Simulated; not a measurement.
**LuTl: from a guess to a relaxed structure**

Where does this trial cell of LuTl go when cell and atoms are let free?

Method: DFT PBE, scalar-relativistic, plane waves, PAW.

## 1. The structure to begin with

Symmetry: F-43m, No. 216, cubic system. The conventional cell has a = 5.729 Å, b = 5.729 Å, c = 5.729 Å, α = 90.00°, β = 90.00°, γ = 90.00°. Around Lu (site symmetry -43m) lie 4 Tl at 2.48 Å. Around Tl (site symmetry -43m) lie 4 Lu at 2.48 Å.

Coordinates:

```
CELL_PARAMETERS angstrom
0.00000 2.86430 2.86430
2.86430 0.00000 2.86430
2.86430 2.86430 0.00000
ATOMIC_POSITIONS crystal
Lu 0.75000 0.75000 0.75000
Tl 0.00000 0.00000 0.00000
```

Recipe of the guess: species swapped into a database cell of BP (F-43m, No. 216), with Tl on the B sites and Lu on the P sites. Its size is a rough estimate.

## 2. A first look at the guess

Contents of input.yaml:

```yaml
crystal:
  lattice:
    - [0.0, 2.8643024, 2.8643024]
    - [2.8643024, 0.0, 2.8643024]
    - [2.8643024, 2.8643024, 0.0]
  atoms:
    - { symbol: Lu, position: [0.75, 0.75, 0.75] }
    - { symbol: Tl, position: [0.0, 0.0, 0.0] }
basis:
  ecutwfc: 420
kpoints:
  mp_grid: { grid: [6, 6, 6] }
hamiltonian:
  xc: pbe
scf:
  occupations: { method: gaussian, width: 0.1 }
  lower_state_search: "off"
output:
  forces: true
  stress: true
  eigenvalues: true
```

Command:

```
$ dft run input.yaml --threads 1 --pin off --max-ram 2560MiB --backend cpu --events-out ev --progress --plain --runs-dir out
```

Output:

```text
Warning: RAYON_NUM_THREADS=1 ignored (pool sized by the plan → 1); use --threads N
Engine: dft, aarch64-unknown-linux-gnu
Pseudopotentials: kind: paw
Pseudopotential: Lu, paw, valence charge 25, recommended cutoff 420 eV (normal), Lu.paw
Pseudopotential: Tl, paw, valence charge 13, recommended cutoff 420 eV (normal), Tl.paw
Functional definition: PBE
  parameter kappa = 0.804
  parameter beta = 0.06672455060314922
  exchange = pbe_x(kappa = kappa, mu = beta*pi^2/3)
  correlation = pbe_c(beta = beta)
Crystal: 2 atoms, lattice volume = 46.999 Å³
Basis set: ecut = 420 eV, 941 PW (Γ), exchange–correlation on 60×60×60 points (8 copies of the dense FFT grid, shifted against one another)
Bands: 23, of which v1, the nominal top of the filled ones, is band 19 counted from 1 (18 counted from 0)
Symmetry: 24 space group operations
Space group: F-43m (ITA 216), of the structure as read, at distance tolerance 3.6e-5 Å
k-points: 16 of 216 (time reversal used)
Non-local potential: Lu, projectors of the file, l = 0: 3, l = 1: 2, l = 2: 2, l = 3: 3
Non-local potential: Tl, projectors of the file, l = 0: 2, l = 1: 2, l = 2: 2, l = 3: 1
PAW form: soft (Blöchl's): semilocal exchange-correlation on the pseudo side does not see the compensation charge
PAW one-centre angular grid: Lu, 590 points (default); XC on 64 Gauss nodes
PAW one-centre angular grid: Tl, 590 points (default); XC on 64 Gauss nodes
Initial density: superposition of atomic densities (neutral atoms: chi_scale 0, normalization atom), corrected by the library's trained network
Initial wavefunctions: pseudopotential atomic-orbital guess
Functional: x = pbe(κ = 0.804, μ = 0.2195149727645171), c = pbe(β = 0.06672455060314922)
SCF iter   1: F=—  HF=-26171.792085 eV  |F-HF|=—  |Δ(HF+E_count)|=         —  Δρ=2.48e-3  dr2=1.59e-3  ethr=1.77e-3  ⟨swp⟩=6.6  Hψ=2063  notcnv=0
preconditioner: auto → Kerker (q_TF=auto, 2.633 Å⁻¹)  [metal: Δε(μ)=0.076 eV  Ē_g=13.417 eV  σ=0.100 eV  W_gap=0.39  n_scr=14 (ndim 8)  ℏωp=32.5 eV  f_vac=0.000  D(μ)=3.00/eV (n_scr^D=26)]
SCF iter   2: F=—  HF=-26171.792046 eV  |F-HF|=—  |Δ(HF+E_count)|=   3.86e-5  Δρ=1.54e-3  dr2=8.25e-4  ethr=4.17e-6  ⟨swp⟩=3.5  Hψ=1121  notcnv=0
SCF iter   3: F=—  HF=-26171.792068 eV  |F-HF|=—  |Δ(HF+E_count)|=   2.21e-5  Δρ=1.18e-3  dr2=5.13e-4  ethr=2.17e-6  ⟨swp⟩=3.0  Hψ=861  notcnv=0
SCF iter   4: F=—  HF=-26171.792148 eV  |F-HF|=—  |Δ(HF+E_count)|=   7.97e-5  Δρ=2.84e-4  dr2=6.02e-5  ethr=1.35e-6  ⟨swp⟩=2.6  Hψ=661  notcnv=0
SCF iter   5: F=—  HF=-26171.792136 eV  |F-HF|=—  |Δ(HF+E_count)|=   1.22e-5  Δρ=1.71e-4  dr2=1.83e-5  ethr=1.58e-7  ⟨swp⟩=2.6  Hψ=687  notcnv=0
SCF iter   6: F=—  HF=-26171.792132 eV  |F-HF|=—  |Δ(HF+E_count)|=   3.44e-6  Δρ=3.83e-5  dr2=9.96e-7  ethr=4.81e-8  ⟨swp⟩=2.0  Hψ=553  notcnv=0
SCF iter   7: F=—  HF=-26171.792133 eV  |F-HF|=—  |Δ(HF+E_count)|=   4.24e-7  Δρ=1.87e-5  dr2=1.85e-7  ethr=2.62e-9  ⟨swp⟩=2.1  Hψ=680  notcnv=0
SCF iter   8: F=-26171.792133 eV  HF=-26171.792133 eV  |F-HF|=4.89e-9  |Δ(HF+E_count)|=   4.81e-8  Δρ=9.02e-6  dr2=3.07e-8  ethr=2.63e-10  ⟨swp⟩=8.4  Hψ=2277  notcnv=0
SCF 1 converged in 8 iterations: F = -26171.792133 eV  dr2 = 3.07e-8
SCF converged after 8 iterations
Free energy (F): -26171.792133 eV
Harris-Foulkes:  -26171.792133 eV  (|F-HF|=4.89e-9)
Internal energy: -26171.777254 eV  (E = F + TS)
E sigma→0 (E₀):  -26171.784693 eV
Entropy (-TS):   -0.014878 eV (-7.439 meV/atom)
Fermi energy:    15.250634 eV
--- Per-component energies (eV) ---
  E_band       = 85.527764
  E_kinetic    = 772.078320
  E_local      = -7978.821908  (includes V_loc(G=0)·N_el)
  E_nonlocal   = 896.316492
  E_hartree    = 3366.292866
  E_xc         = -457.030495
  E_vxc        = -411.446268  (∫ρ·V_xc dr)
  E_paw        = -17540.183337  (= ΣΔE_a)
  E_vpaw       = 74.809179  (= ΣTr[D̂ρ^β])
  E_aug_tail   = 0.000065  (compensation charges beyond the density's cutoff)
  E_ewald      = -5230.429257
  E_smearing   = -0.014878  (= −TS)
  E_closure    = 0.000000  (closes the sum)
  Σ components = -26171.792133   (vs F -26171.792133, Δ=0.00e0)
--- Forces (eV/Å), atoms counted from 1 ---
  atom   1  Lu     0.00000000    -0.00000000     0.00000000
  atom   2  Tl    -0.00000000     0.00000000     0.00000000
  max |Σ_I F_I| component: 1.67e-16 eV/Å
--- Stress (GPa, compression-positive) ---
       51.092927      -0.000000       0.000000
        0.000000      51.092927      -0.000000
        0.000000      -0.000000      51.092927
  P = ⅓ Tr σ = 51.0929 GPa (510.929 kbar)
--- Band table (eV; the first three rows and the last of 16) ---
  k-point 0: bands = ["-40.9245", "-11.8980", "-11.8980", "-11.8980", "2.3722", "2.3722", "2.5915", "2.5915", "2.5915", "5.4603", "10.2674", "10.2744", "10.2744", "10.2744", "10.3111", "10.3111", "10.3111", "14.8221", "14.8221", "14.8221", "18.8035", "18.8035", "20.8379"]
  k-point 1: bands = ["-40.9231", "-11.9184", "-11.8964", "-11.8964", "2.3521", "2.3521", "2.4907", "2.5984", "2.5984", "5.9186", "10.2726", "10.2811", "10.2811", "10.2951", "10.3106", "10.3106", "10.3116", "13.9843", "15.0165", "15.0165", "18.5346", "18.5346", "21.8913"]
  k-point 2: bands = ["-40.9203", "-11.9576", "-11.8932", "-11.8932", "2.2955", "2.3591", "2.3591", "2.5640", "2.5640", "6.9936", "10.2833", "10.2833", "10.2853", "10.3124", "10.3247", "10.3247", "10.3476", "12.7936", "15.2683", "15.2683", "18.5989", "18.5989", "20.3767"]
  k-point 15: bands = ["-40.9170", "-11.9762", "-11.9133", "-11.8897", "2.1938", "2.2511", "2.3405", "2.4793", "2.5751", "8.5919", "10.2536", "10.2891", "10.3312", "10.3383", "10.3418", "10.3431", "10.3793", "12.5309", "14.8087", "15.5243", "17.4430", "18.8583", "19.4844"]
```

It took 1.9 s on 1 thread of Arm Neoverse V2, shared host; peak memory 0.31 GiB.

The probe gives pressure 51.1 GPa, largest force 0.00 eV/Å, gap on this mesh none (metal). A guess like this is first relaxed loosely on the coarse mesh.

## 3. Coarse relaxation

Edit input.yaml of step 2 so:

```diff
@@ -21 +21,6 @@
   eigenvalues: true
+relax:
+  adjacent_minimum: "off"
+  f_tol: 0.04
+  max_steps: 70
+  cell: { stress_tol: 0.4 }
```

Command:

```
$ dft run input.yaml --threads 1 --pin off --max-ram 2560MiB --backend cpu --events-out ev --progress --plain --runs-dir out
```

Output:

```text
Warning: RAYON_NUM_THREADS=1 ignored (pool sized by the plan → 1); use --threads N
[... 9 set-up lines as earlier in the session ...]
Crystal: 2 atoms, lattice volume = 46.999 Å³
Basis set: ecut = 420 eV, 941 PW (Γ), exchange–correlation on 60×60×60 points (8 copies of the dense FFT grid, shifted against one another)
Bands: 23, of which v1, the nominal top of the filled ones, is band 19 counted from 1 (18 counted from 0)
[... 2 set-up lines as earlier in the session ...]
k-points: 16 of 216 (time reversal used)
[... 8 set-up lines as earlier in the session ...]
SCF iter   1: F=—  HF=-26171.792084 eV  |F-HF|=—  |Δ(HF+E_count)|=         —  Δρ=2.48e-3  dr2=1.59e-3  ethr=1.77e-3  ⟨swp⟩=6.6  Hψ=2063  notcnv=0
preconditioner: auto → Kerker (q_TF=auto, 2.633 Å⁻¹)  [metal: Δε(μ)=0.076 eV  Ē_g=13.417 eV  σ=0.100 eV  W_gap=0.39  n_scr=14 (ndim 8)  ℏωp=32.5 eV  f_vac=0.000  D(μ)=3.00/eV (n_scr^D=26)]
SCF iter   2: F=—  HF=-26171.792043 eV  |F-HF|=—  |Δ(HF+E_count)|=   4.14e-5  Δρ=1.54e-3  dr2=8.25e-4  ethr=4.17e-6  ⟨swp⟩=3.5  Hψ=1121  notcnv=0
SCF iter   3: F=—  HF=-26171.792068 eV  |F-HF|=—  |Δ(HF+E_count)|=   2.49e-5  Δρ=1.18e-3  dr2=5.13e-4  ethr=2.17e-6  ⟨swp⟩=3.0  Hψ=861  notcnv=0
SCF iter   4: F=—  HF=-26171.792147 eV  |F-HF|=—  |Δ(HF+E_count)|=   7.88e-5  Δρ=2.84e-4  dr2=6.02e-5  ethr=1.35e-6  ⟨swp⟩=2.6  Hψ=661  notcnv=0
SCF iter   5: F=—  HF=-26171.792136 eV  |F-HF|=—  |Δ(HF+E_count)|=   1.11e-5  Δρ=1.71e-4  dr2=1.83e-5  ethr=1.58e-7  ⟨swp⟩=2.6  Hψ=687  notcnv=0
SCF iter   6: F=—  HF=-26171.792132 eV  |F-HF|=—  |Δ(HF+E_count)|=   3.44e-6  Δρ=3.83e-5  dr2=9.96e-7  ethr=4.81e-8  ⟨swp⟩=2.0  Hψ=553  notcnv=0
SCF iter   7: F=—  HF=-26171.792133 eV  |F-HF|=—  |Δ(HF+E_count)|=   4.23e-7  Δρ=1.87e-5  dr2=1.85e-7  ethr=2.62e-9  ⟨swp⟩=2.1  Hψ=680  notcnv=0
SCF iter   8: F=-26171.792133 eV  HF=-26171.792133 eV  |F-HF|=4.87e-9  |Δ(HF+E_count)|=   4.79e-8  Δρ=9.02e-6  dr2=3.07e-8  ethr=2.63e-10  ⟨swp⟩=8.4  Hψ=2278  notcnv=0
SCF 1 converged in 8 iterations: F = -26171.792133 eV  dr2 = 3.07e-8
relax step   1: F+E_penalty+E_count = -26171.79213261 eV  Δ(F+E_penalty+E_count) = +0.000e0 eV  max|allowed force component| = 2.220e-16 eV/Å  Δτ_max = 0.0000 Å  P = +51.093 GPa  Ω = 46.999 Å³  (8 SCF iters, dr2 threshold 1.00e-7 eV, accepted)
Crystal: 2 atoms, lattice volume = 54.213 Å³
Basis set: ecut = 420 eV, 1067 PW (Γ), exchange–correlation on 60×60×60 points (8 copies of the dense FFT grid, shifted against one another)
Initial density: handed on by an earlier stage of this run
Initial wavefunctions: those handed on with the density
iter 1 solved again at ethr=2.59e-4 eV; its pass at ethr=3.10e-3 eV (dr2=9.86e-2 eV) is discarded
SCF iter   1: F=—  HF=-26173.543711 eV  |F-HF|=—  |Δ(HF+E_count)|=         —  Δρ=9.98e-3  dr2=1.01e-1  ethr=2.59e-4  ⟨swp⟩=2.4  Hψ=3216  notcnv=0
preconditioner: auto → none  [insulator: Δε(μ)=0.145 eV  Ē_g=13.130 eV  σ=0.100 eV  W_gap=0.64  n_scr=14 (ndim 8)  ℏωp=30.3 eV  f_vac=0.000  D(μ)=2.25/eV (n_scr^D=14)  ε∞_Penn≈6.3]
SCF iter   2: F=—  HF=-26173.506524 eV  |F-HF|=—  |Δ(HF+E_count)|=   3.72e-2  Δρ=3.75e-3  dr2=4.80e-3  ethr=2.59e-4  ⟨swp⟩=3.6  Hψ=734  notcnv=0
SCF iter   3: F=—  HF=-26173.504677 eV  |F-HF|=—  |Δ(HF+E_count)|=   1.85e-3  Δρ=1.09e-3  dr2=5.87e-4  ethr=1.26e-5  ⟨swp⟩=3.3  Hψ=1082  notcnv=0
SCF iter   4: F=—  HF=-26173.504339 eV  |F-HF|=—  |Δ(HF+E_count)|=   3.39e-4  Δρ=8.44e-4  dr2=2.23e-4  ethr=1.54e-6  ⟨swp⟩=3.0  Hψ=921  notcnv=0
SCF iter   5: F=—  HF=-26173.504245 eV  |F-HF|=—  |Δ(HF+E_count)|=   9.38e-5  Δρ=2.90e-4  dr2=2.17e-5  ethr=5.87e-7  ⟨swp⟩=3.0  Hψ=893  notcnv=0
SCF iter   6: F=—  HF=-26173.504237 eV  |F-HF|=—  |Δ(HF+E_count)|=   8.02e-6  Δρ=8.04e-5  dr2=1.62e-6  ethr=5.70e-8  ⟨swp⟩=3.5  Hψ=963  notcnv=0
SCF iter   7: F=-26173.504238 eV  HF=-26173.504238 eV  |F-HF|=1.83e-8  |Δ(HF+E_count)|=   1.15e-6  Δρ=1.31e-5  dr2=4.51e-8  ethr=5.26e-10  ⟨swp⟩=11.6  Hψ=2736  notcnv=0
SCF 2 converged in 7 iterations: F = -26173.504238 eV  dr2 = 4.51e-8
relax step   2: F+E_penalty+E_count = -26173.50423796 eV  Δ(F+E_penalty+E_count) = -1.712e0 eV  max|allowed force component| = 2.012e-16 eV/Å  Δτ_max = 0.0000 Å  P = +27.529 GPa  Ω = 54.213 Å³  energy of the carried Pulay correction = -3.474e-3 eV  (7 SCF iters, dr2 threshold 2.00e-7 eV, accepted)
Crystal: 2 atoms, lattice volume = 62.130 Å³
Basis set: ecut = 420 eV, 1243 PW (Γ), exchange–correlation on 60×60×60 points (8 copies of the dense FFT grid, shifted against one another)
iter 1 solved again at ethr=2.11e-4 eV; its pass at ethr=3.10e-3 eV (dr2=8.03e-2 eV) is discarded
SCF iter   1: F=—  HF=-26174.512021 eV  |F-HF|=—  |Δ(HF+E_count)|=         —  Δρ=8.11e-3  dr2=8.30e-2  ethr=2.11e-4  ⟨swp⟩=3.0  Hψ=3215  notcnv=0
preconditioner: auto → none  [insulator: Δε(μ)=0.139 eV  Ē_g=12.835 eV  σ=0.100 eV  W_gap=0.64  n_scr=14 (ndim 8)  ℏωp=28.3 eV  f_vac=0.010  D(μ)=2.58/eV (n_scr^D=14)  ε∞_Penn≈5.8]
SCF iter   2: F=—  HF=-26174.481926 eV  |F-HF|=—  |Δ(HF+E_count)|=   3.01e-2  Δρ=3.35e-3  dr2=4.67e-3  ethr=2.11e-4  ⟨swp⟩=3.1  Hψ=738  notcnv=0
SCF iter   3: F=—  HF=-26174.480451 eV  |F-HF|=—  |Δ(HF+E_count)|=   1.48e-3  Δρ=1.02e-3  dr2=6.14e-4  ethr=1.23e-5  ⟨swp⟩=3.0  Hψ=1138  notcnv=0
SCF iter   4: F=—  HF=-26174.479806 eV  |F-HF|=—  |Δ(HF+E_count)|=   6.45e-4  Δρ=6.68e-4  dr2=1.48e-4  ethr=1.61e-6  ⟨swp⟩=3.0  Hψ=912  notcnv=0
SCF iter   5: F=—  HF=-26174.479784 eV  |F-HF|=—  |Δ(HF+E_count)|=   2.20e-5  Δρ=1.99e-4  dr2=1.32e-5  ethr=3.91e-7  ⟨swp⟩=2.5  Hψ=732  notcnv=0
SCF iter   6: F=—  HF=-26174.479787 eV  |F-HF|=—  |Δ(HF+E_count)|=   2.88e-6  Δρ=5.35e-5  dr2=1.01e-6  ethr=3.47e-8  ⟨swp⟩=3.4  Hψ=920  notcnv=0
SCF iter   7: F=-26174.479787 eV  HF=-26174.479787 eV  |F-HF|=2.75e-8  |Δ(HF+E_count)|=   8.04e-7  Δρ=1.72e-5  dr2=6.50e-8  ethr=5.26e-10  ⟨swp⟩=9.5  Hψ=2417  notcnv=0
SCF 3 converged in 7 iterations: F = -26174.479787 eV  dr2 = 6.50e-8
relax step   3: F+E_penalty+E_count = -26174.47978746 eV  Δ(F+E_penalty+E_count) = -9.755e-1 eV  max|allowed force component| = 2.220e-16 eV/Å  Δτ_max = 0.0000 Å  P = +13.476 GPa  Ω = 62.130 Å³  energy of the carried Pulay correction = -6.762e-3 eV  (7 SCF iters, dr2 threshold 2.00e-7 eV, accepted)
[... 13 lines left out ...]
relax step   4: F+E_penalty+E_count = -26174.95198251 eV  Δ(F+E_penalty+E_count) = -4.722e-1 eV  max|allowed force component| = 1.573e-16 eV/Å  Δτ_max = 0.0000 Å  P = +4.391 GPa  Ω = 71.014 Å³  energy of the carried Pulay correction = -9.938e-3 eV  (8 SCF iters, dr2 threshold 2.00e-7 eV, accepted)
[... 13 lines left out ...]
relax step   5: F+E_penalty+E_count = -26175.02713884 eV  Δ(F+E_penalty+E_count) = -7.516e-2 eV  max|allowed force component| = 2.197e-16 eV/Å  Δτ_max = 0.0000 Å  P = +0.368 GPa  Ω = 76.275 Å³  energy of the carried Pulay correction = -1.161e-2 eV  (8 SCF iters, dr2 threshold 2.00e-7 eV, accepted)
[... 13 lines left out ...]
relax step   6: F+E_penalty+E_count = -26175.09856388 eV  Δ(F+E_penalty+E_count) = -7.143e-2 eV  max|allowed force component| = 2.151e-16 eV/Å  Δτ_max = 0.0000 Å  P = +2.167 GPa  Ω = 76.275 Å³  stress off target by 2.17e0 GPa  SCF on the basis re-selected at this cell (its energy is not comparable with the rows above)  (8 SCF iters)
[... 13 lines left out ...]
relax step   7: F+E_penalty+E_count = -26175.12666544 eV  Δ(F+E_penalty+E_count) = -2.810e-2 eV  max|allowed force component| = 1.758e-16 eV/Å  Δτ_max = 0.0000 Å  P = +0.855 GPa  Ω = 79.373 Å³  energy of the carried Pulay correction = -6.563e-4 eV  (7 SCF iters, dr2 threshold 2.00e-7 eV, accepted)
[... 12 lines left out ...]
relax step   8: F+E_penalty+E_count = -26175.13249344 eV  Δ(F+E_penalty+E_count) = -5.828e-3 eV  max|allowed force component| = 1.897e-16 eV/Å  Δτ_max = 0.0000 Å  P = +0.094 GPa  Ω = 81.532 Å³  energy of the carried Pulay correction = -1.095e-3 eV  (7 SCF iters, dr2 threshold 2.00e-7 eV, accepted)
Basis set: ecut = 420 eV, 1639 PW (Γ), exchange–correlation on 72×72×72 points (8 copies of the dense FFT grid, shifted against one another)
iter 1 solved again at ethr=4.38e-8 eV; its pass at ethr=3.10e-3 eV (dr2=1.67e-5 eV) is discarded
SCF iter   1: F=—  HF=-26175.133536 eV  |F-HF|=—  |Δ(HF+E_count)|=         —  Δρ=1.25e-4  dr2=1.50e-6  ethr=4.38e-8  ⟨swp⟩=4.8  Hψ=3352  notcnv=0
preconditioner: auto → LDOS  [insulator: Δε(μ)=0.111 eV  Ē_g=8.943 eV  σ=0.100 eV  W_gap=0.56  n_scr=14 (ndim 8)  ℏωp=22.5 eV  f_vac=0.074  D(μ)=3.95/eV (n_scr^D=26)  ε∞_Penn≈7.3  β→1.0]
SCF iter   2: F=—  HF=-26175.133642 eV  |F-HF|=—  |Δ(HF+E_count)|=   1.06e-4  Δρ=6.25e-5  dr2=2.18e-6  ethr=3.94e-9  ⟨swp⟩=3.0  Hψ=904  notcnv=0
SCF iter   3: F=—  HF=-26175.133638 eV  |F-HF|=—  |Δ(HF+E_count)|=   3.84e-6  Δρ=2.81e-5  dr2=4.41e-7  ethr=3.94e-9  ⟨swp⟩=3.0  Hψ=830  notcnv=0
SCF iter   4: F=—  HF=-26175.133638 eV  |F-HF|=—  |Δ(HF+E_count)|=   3.62e-7  Δρ=3.40e-6  dr2=7.08e-9  ethr=1.16e-9  ⟨swp⟩=2.9  Hψ=783  notcnv=0
SCF iter   5: F=—  HF=-26175.133638 eV  |F-HF|=—  |Δ(HF+E_count)|=   1.18e-8  Δρ=1.47e-6  dr2=1.98e-9  ethr=3.37e-12  ⟨swp⟩=8.0  Hψ=2355  notcnv=0
SCF iter   6: F=-26175.133638 eV  HF=-26175.133638 eV  |F-HF|=9.46e-11  |Δ(HF+E_count)|=  5.93e-10  Δρ=3.94e-7  dr2=2.69e-10  ethr=3.37e-12  ⟨swp⟩=5.8  Hψ=1648  notcnv=0
SCF 9 converged in 6 iterations: F = -26175.133638 eV  dr2 = 2.69e-10
relax step   9: F+E_penalty+E_count = -26175.13363805 eV  Δ(F+E_penalty+E_count) = -1.145e-3 eV  max|allowed force component| = 2.359e-16 eV/Å  Δτ_max = 0.0000 Å  P = +0.096 GPa  Ω = 81.532 Å³  stress off target by 9.56e-2 GPa  SCF on the basis re-selected at this cell (its energy is not comparable with the rows above)  (6 SCF iters)
basis re-selected at this cell: Δ(F+E_penalty+E_count) = -1.145e-3 eV, ΔP = +0.002 GPa vs the last step (what re-selecting the basis moved, of the pressure what is left beyond the Pulay correction that the steps carried, after the strain that the cell walked since its last selection, with what the two solves' SCF thresholds leave and, on support functions, any second-order correction that the steps lacked; it is no measure of the basis error at this ecutwfc). The dense FFT grid was sized anew with the basis: this SCF ran on 36×36×36 points, the steps before it on 32×32×32, so part of this shift can come from that change (see relax.cell in the input reference). This SCF's stress stands 9.56e-2 GPa from its target on what of the cell is left free (relax.cell.stress_tol is 4.00e-1 GPa) and its largest allowed force component is 2.36e-16 eV/Å (relax.f_tol is 4.00e-2 eV/Å): within both
SCF converged after 6 iterations
Free energy (F): -26175.133638 eV
Harris-Foulkes:  -26175.133638 eV  (|F-HF|=9.46e-11)
Internal energy: -26175.113876 eV  (E = F + TS)
E sigma→0 (E₀):  -26175.123757 eV
Entropy (-TS):   -0.019762 eV (-9.881 meV/atom)
Fermi energy:    7.626820 eV
--- Per-component energies (eV) ---
  E_band       = -211.012793
  E_kinetic    = 747.779754
  E_local      = -9422.913869  (includes V_loc(G=0)·N_el)
  E_nonlocal   = 894.274307
  E_hartree    = 3943.805153
  E_xc         = -446.195877
  E_vxc        = -397.031748  (∫ρ·V_xc dr)
  E_paw        = -17538.849853  (= ΣΔE_a)
  E_vpaw       = 79.268049  (= ΣTr[D̂ρ^β])
  E_aug_tail   = 0.000065  (compensation charges beyond the density's cutoff)
  E_ewald      = -4353.013556
  E_smearing   = -0.019762  (= −TS)
  E_closure    = 0.000000  (closes the sum)
  Σ components = -26175.133638   (vs F -26175.133638, Δ=0.00e0)
--- Forces (eV/Å), atoms counted from 1 ---
  atom   1  Lu     0.00000000    -0.00000000    -0.00000000
  atom   2  Tl    -0.00000000     0.00000000     0.00000000
  max |Σ_I F_I| component: 1.94e-16 eV/Å
--- Stress (GPa, compression-positive) ---
        0.095599       0.000000       0.000000
        0.000000       0.095599      -0.000000
        0.000000      -0.000000       0.095599
  P = ⅓ Tr σ = 0.0956 GPa (0.956 kbar)
--- Band table (eV; the first three rows and the last of 16) ---
  k-point 0: bands = ["-49.6914", "-20.3481", "-20.3481", "-20.3481", "-3.9906", "-3.9906", "-3.9906", "-3.9448", "-3.9448", "-0.1038", "1.5957", "1.5957", "1.5957", "1.6039", "1.6039", "1.6039", "1.6280", "7.4563", "7.4563", "7.4563", "9.8682", "9.8682", "10.2714"]
  k-point 1: bands = ["-49.6913", "-20.3504", "-20.3483", "-20.3483", "-4.0018", "-3.9925", "-3.9925", "-3.9413", "-3.9413", "0.1065", "1.5967", "1.5967", "1.5968", "1.6035", "1.6035", "1.6039", "1.6326", "6.7512", "7.5450", "7.5450", "9.7700", "9.7700", "11.1463"]
  k-point 2: bands = ["-49.6912", "-20.3549", "-20.3487", "-20.3487", "-4.0247", "-3.9933", "-3.9933", "-3.9376", "-3.9376", "0.6002", "1.5975", "1.5975", "1.6013", "1.6041", "1.6042", "1.6042", "1.6427", "5.7700", "7.6704", "7.6704", "9.8319", "9.8319", "10.2769"]
  k-point 15: bands = ["-49.6912", "-20.3564", "-20.3518", "-20.3502", "-4.0399", "-4.0061", "-3.9955", "-3.9414", "-3.9235", "1.2648", "1.5955", "1.5991", "1.6040", "1.6049", "1.6054", "1.6076", "1.6761", "5.5993", "6.9410", "7.7380", "8.7506", "9.8738", "10.0990"]
--- Relaxed structure (7 steps of the walk, 7 accepted, 2 SCFs on fresh bases) ---
  F+E_penalty+E_count = -26175.13363805 eV   max|allowed force component| = 2.359e-16 eV/Å   (the final SCF, on the basis selected at the relaxed cell)
  cell:  # Å, volume = 81.5321 Å³
    - [6.218816255662586e-33, 3.4416458578831115, 3.4416458578831115]
    - [3.4416458578831115, -3.0449030917344177e-34, 3.4416458578831115]
    - [3.4416458578831115, 3.4416458578831115, -1.7821487487367035e-33]
  atoms:
    - { symbol: Lu, position: [0.75, 0.75, 0.75] }
    - { symbol: Tl, position: [-1.0085858659968484e-34, -2.8016274055468037e-34, -4.370538752653013e-34] }
```

Run time: 26 s. Hardware: 1 thread of Arm Neoverse V2, shared host; peak memory 0.37 GiB.

Step by step:

```csv
step,E - E(step 1) (eV/cell),largest force component (eV/Å),pressure (GPa),volume (Å³)
1,0.0000,0.0000,51.09,47.00
2,-1.7121,0.0000,27.53,54.21
3,-2.6877,0.0000,13.48,62.13
4,-3.1599,0.0000,4.39,71.01
5,-3.2350,0.0000,0.37,76.28
6,-3.3064,0.0000,2.17,76.28
7,-3.3345,0.0000,0.86,79.37
8,-3.3404,0.0000,0.09,81.53
9,-3.3415,0.0000,0.10,81.53
```

Step 1 is the start. Steps 6, 9 each repeat the geometry before them on a plane-wave basis chosen anew, so the energy can jump there without any move.

Lengths and angles in the start's conventional setting:

|  | before | after | change |
| --- | --- | --- | --- |
| a (Å) | 5.729 | 6.883 | +20.2 % |
| b (Å) | 5.729 | 6.883 | +20.2 % |
| c (Å) | 5.729 | 6.883 | +20.2 % |
| volume (Å³/atom) | 23.50 | 40.77 | +73.5 % |
| shortest distance (Å) | 2.481 | 2.981 | +20.2 % |
| space group (0.01 Å) | F-43m | F-43m | same |

Forces and stress were held to the start's 24 operations: a distortion of lower symmetry was not tested.

[end of part 1 of 2]
